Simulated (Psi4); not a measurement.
**GaH3 (SMILES [GaH3]) at MP2/def2-TZVPPD**

Aim: the vertical singlet–triplet gap of GaH3 at MP2/def2-TZVPPD, from 2 runs. 

The calculation is run with Psi4 1.11.

2 further runs of the same task are left out: 1 that didn't finish, 1 set aside as unsound or not needed.

## (1) The system as given

The species is GaH3 (4 atoms), meant as a singlet with charge 0. SMILES: `[GaH3]`. The coordinates come from a PBE0-D4/def2-TZVP relaxation.

Bond lengths: Ga1–H2 1.568 Å, Ga1–H3 1.568 Å, Ga1–H4 1.568 Å. Angles: H2–Ga1–H3 120.0°, H2–Ga1–H4 120.0°, H3–Ga1–H4 120.0°.

## (2) The energy at MP2/def2-TZVPPD

The input, job.json:

```json
{
  "schema_name": "qcschema_input",
  "schema_version": 1,
  "molecule": {
    "schema_name": "qcschema_molecule",
    "schema_version": 2,
    "symbols": ["Ga", "H", "H", "H"],
    "geometry": [0.02532233, -0.02815692, -0.00869274, 2.366693, 0.64968784, 1.67750988, -1.04331779, -2.79263727, -0.01833034, -1.24419568, 2.05734483, -1.68884824],
    "molecular_charge": 0,
    "molecular_multiplicity": 1,
    "fix_symmetry": "c1",
    "fix_com": true,
    "fix_orientation": true
  },
  "driver": "energy",
  "model": {
    "method": "mp2",
    "basis": "def2-TZVPPD"
  },
  "keywords": {
    "puream": true,
    "e_convergence": 1e-09,
    "d_convergence": 1e-08,
    "scf_type": "pk",
    "num_frozen_docc": 9,
    "mp2_type": "conv"
  }
}
```

Started as:

```sh
psi4 --qcschema job.json -n 1 --memory 2200MB
```

stdout:

```text
[...]
  Running in c1 symmetry.
[...]
  Nuclear repulsion =   31.962558418829840
[...]
  Multiplicity = 1
[...]
  Nalpha       = 17
  Nbeta        = 17
[...]
    Number of basis functions: 105
[...]
   @RHF iter   1: -1923.32463528294193   -2.65166e+00   2.85012e-02 DIIS/ADIIS
[...]
   @RHF iter  10: -1924.96418546534619   -4.77485e-12   1.37413e-09 DIIS
[...]
    Orbital Energies [Eh]
    ---------------------
    Doubly Occupied:
       1A   -378.814374     2A    -48.167579     3A    -42.497001
       4A    -42.493325     5A    -42.493324     6A     -6.394173
       7A     -4.490980     8A     -4.483498     9A     -4.483498
      10A     -1.202887    11A     -1.197934    12A     -1.197934
      13A     -1.191316    14A     -1.191315    15A     -0.598691
      16A     -0.428256    17A     -0.428244
[...]
  @RHF Final Energy: -1924.96418546534619
   => Energetics <=
    Nuclear Repulsion Energy =             31.9625584188298397
    One-Electron Energy =               -2750.3448255791095107
    Two-Electron Energy =                 793.4180816949334485
    Total Energy =                      -1924.9641854653464179
[...]
 Multipole Moments:
 ------------------------------------------------------------------------------------
     Multipole            Electronic (a.u.)      Nuclear  (a.u.)        Total (a.u.)
 ------------------------------------------------------------------------------------
 L = 1.  Multiply by 2.5417464519 to convert [e a0] to [Debye]
 Dipole X            :         -0.8651488            0.8641718           -0.0009770
 Dipole Y            :          0.9588124           -0.9584691            0.0003433
 Dipole Z            :          0.3001973           -0.2991436            0.0010537
 Magnitude           :                                                    0.0014774
[...]
	SCS-MP2 Total Energy (a.u.)        : -1925.20468779375710
	SOS-MP2 Total Energy (a.u.)        : -1925.20216074055793
	SCSN-MP2 Total Energy (a.u.)       : -1925.07418287955556
[...]
	SOS-PI-MP2 Total Energy (a.u.)     : -1925.22046653095867
[...]
	MP2 Total Energy (a.u.)            : -1925.20974190015590
[...]
```

The result, in JSON:

```text
{
 "driver": "energy",
 "model": {
  "method": "mp2",
  "basis": "def2-TZVPPD"
 },
 "success": true,
 "return_result": -1925.209741900156,
 "properties": {
  "calcinfo_nbasis": 105,
  "calcinfo_nmo": 105,
  "calcinfo_nalpha": 17,
  "calcinfo_nbeta": 17,
  "calcinfo_natom": 4,
  "nuclear_repulsion_energy": 31.96255841882984,
  "return_energy": -1925.209741900156,
  "scf_one_electron_energy": -2750.3448255791095,
  "scf_two_electron_energy": 793.4180816949334,
  "scf_dipole_moment": [-0.0009770285868737627, 0.00034330483192734906, 0.001053677405573883],
  "scf_total_energy": -1924.9641854653462,
  "scf_iterations": 10,
  "mp2_same_spin_correlation_energy": -0.06249853080073198,
  "mp2_opposite_spin_correlation_energy": -0.1830579040089605,
  "mp2_singles_energy": 0.0,
  "mp2_doubles_energy": -0.24555643480969247,
  "mp2_correlation_energy": -0.24555643480971412,
  "mp2_total_energy": -1925.209741900156
 }
}
```

Run time: 5.4 s. Hardware: 1 thread of Intel Xeon 6975P-C (Granite Rapids), shared host; peak memory 0.69 GiB.

## (3) The triplet

The input, gah3.xyz:

```xyz
4
GaH3
Ga     0.013400    -0.014900    -0.004600
H      1.252400     0.343800     0.887700
H     -0.552100    -1.477800    -0.009700
H     -0.658400     1.088700    -0.893700
```

The input, gah3_ase.py:

```python
import numpy as np
from ase.calculators.psi4 import Psi4
from ase.io import read

mol = read('gah3.xyz')
calc = Psi4(atoms=mol, method='mp2', basis='def2-TZVPPD', memory='2200MB', num_threads=1, charge=0, multiplicity=3, label='psi4-calc', reference='uhf')
calc.psi4.set_options({'puream': True, 'e_convergence': 1e-09, 'd_convergence': 1e-08, 'scf_type': 'pk', 'num_frozen_docc': 9, 'mp2_type': 'conv', 'maxiter': 100})
mol.calc = calc

print(f'energy: {mol.get_potential_energy():.6f} eV')
```

Started as:

```sh
python gah3_ase.py
```

psi4-calc.dat:

```text
[...]
  Running in c1 symmetry.
[...]
  Nuclear repulsion =   31.962558411197463
[...]
  Multiplicity = 3
[...]
  Nalpha       = 18
  Nbeta        = 16
[...]
    Number of basis functions: 105
[...]
   @UHF iter   1: -1923.04950675114333   -2.37653e+00   2.88176e-02 ADIIS/DIIS
[...]
   @UHF iter  19: -1924.78249820229439   -4.27463e-11   9.36970e-09 DIIS
[...]
   @S^2 Observed:                2.007321529E+00
[...]
    Orbital Energies [Eh]
    ---------------------
    Alpha Occupied:
       1A   -378.828509     2A    -48.181771     3A    -42.510679
       4A    -42.510223     5A    -42.507110     6A     -6.409190
       7A     -4.506598     8A     -4.501930     9A     -4.496173
      10A     -1.222693    11A     -1.212826    12A     -1.211123
      13A     -1.204794    14A     -1.203836    15A     -0.743138
      16A     -0.539581    17A     -0.441654    18A     -0.223751
    Alpha Virtual:
      19A      0.050463    20A      0.077129    21A      0.091530
      22A      0.106961    23A      0.111082    24A      0.118425
      25A      0.131874    26A      0.159506    27A      0.179433
[...]
  @UHF Final Energy: -1924.78249820229439
   => Energetics <=
    Nuclear Repulsion Energy =             31.9625584111974632
    One-Electron Energy =               -2749.6028181857354866
    Two-Electron Energy =                 792.8577615722440441
    Total Energy =                      -1924.7824982022941640
  UHF NO Occupations:
  HONO-2 :   16  A 1.9970274
  HONO-1 :   17  A 1.0000000
[...]
 Multipole Moments:
 ------------------------------------------------------------------------------------
     Multipole            Electronic (a.u.)      Nuclear  (a.u.)        Total (a.u.)
 ------------------------------------------------------------------------------------
 L = 1.  Multiply by 2.5417464519 to convert [e a0] to [Debye]
 Dipole X            :          0.6465256            0.0016826            0.6482082
 Dipole Y            :          0.1872519           -0.0005938            0.1866580
 Dipole Z            :          0.4657164           -0.0018805            0.4638359
 Magnitude           :                                                    0.8186323
[...]
	SCS-MP2 Total Energy (a.u.)        : -1925.00787505861013
	SOS-MP2 Total Energy (a.u.)        : -1924.98479551419723
	SCSN-MP2 Total Energy (a.u.)       : -1924.90435819679510
[...]
	SOS-PI-MP2 Total Energy (a.u.)     : -1925.01851173284763
[...]
	MP2 Total Energy (a.u.)            : -1925.02031792878574
[...]
```

The script printed:

```text
energy: -52382.470976 eV
```

It took 7.2 s on 1 thread of Intel Xeon 6975P-C (Granite Rapids), shared host; peak memory 0.71 GiB.

## (4) Summary of results

At MP2/def2-TZVPPD, 9 core orbitals frozen:

```
                                                           quantity           value
                                              singlet: total energy  -1925.20974 Eh
                       singlet: HOMO energy (Hartree–Fock orbitals)       -11.65 eV
                       singlet: LUMO energy (Hartree–Fock orbitals)         0.94 eV
                     singlet: HOMO–LUMO gap (Hartree–Fock orbitals)        12.59 eV
               singlet: correlation energy (9 core orbitals frozen)      -245.6 mEh
                                              triplet: total energy  -1925.02032 Eh
triplet: HOMO energy (Hartree–Fock orbitals) (highest over α and β)        -6.09 eV
 triplet: LUMO energy (Hartree–Fock orbitals) (lowest over α and β)        -3.05 eV
               triplet: correlation energy (9 core orbitals frozen)      -237.8 mEh
                         triplet: ⟨S²⟩ of the reference determinant           2.007
                   vertical energy of the triplet above the singlet        5.154 eV
```

**Reading.** At this shape the triplet lies 5.15 eV (119 kcal/mol) above the singlet.
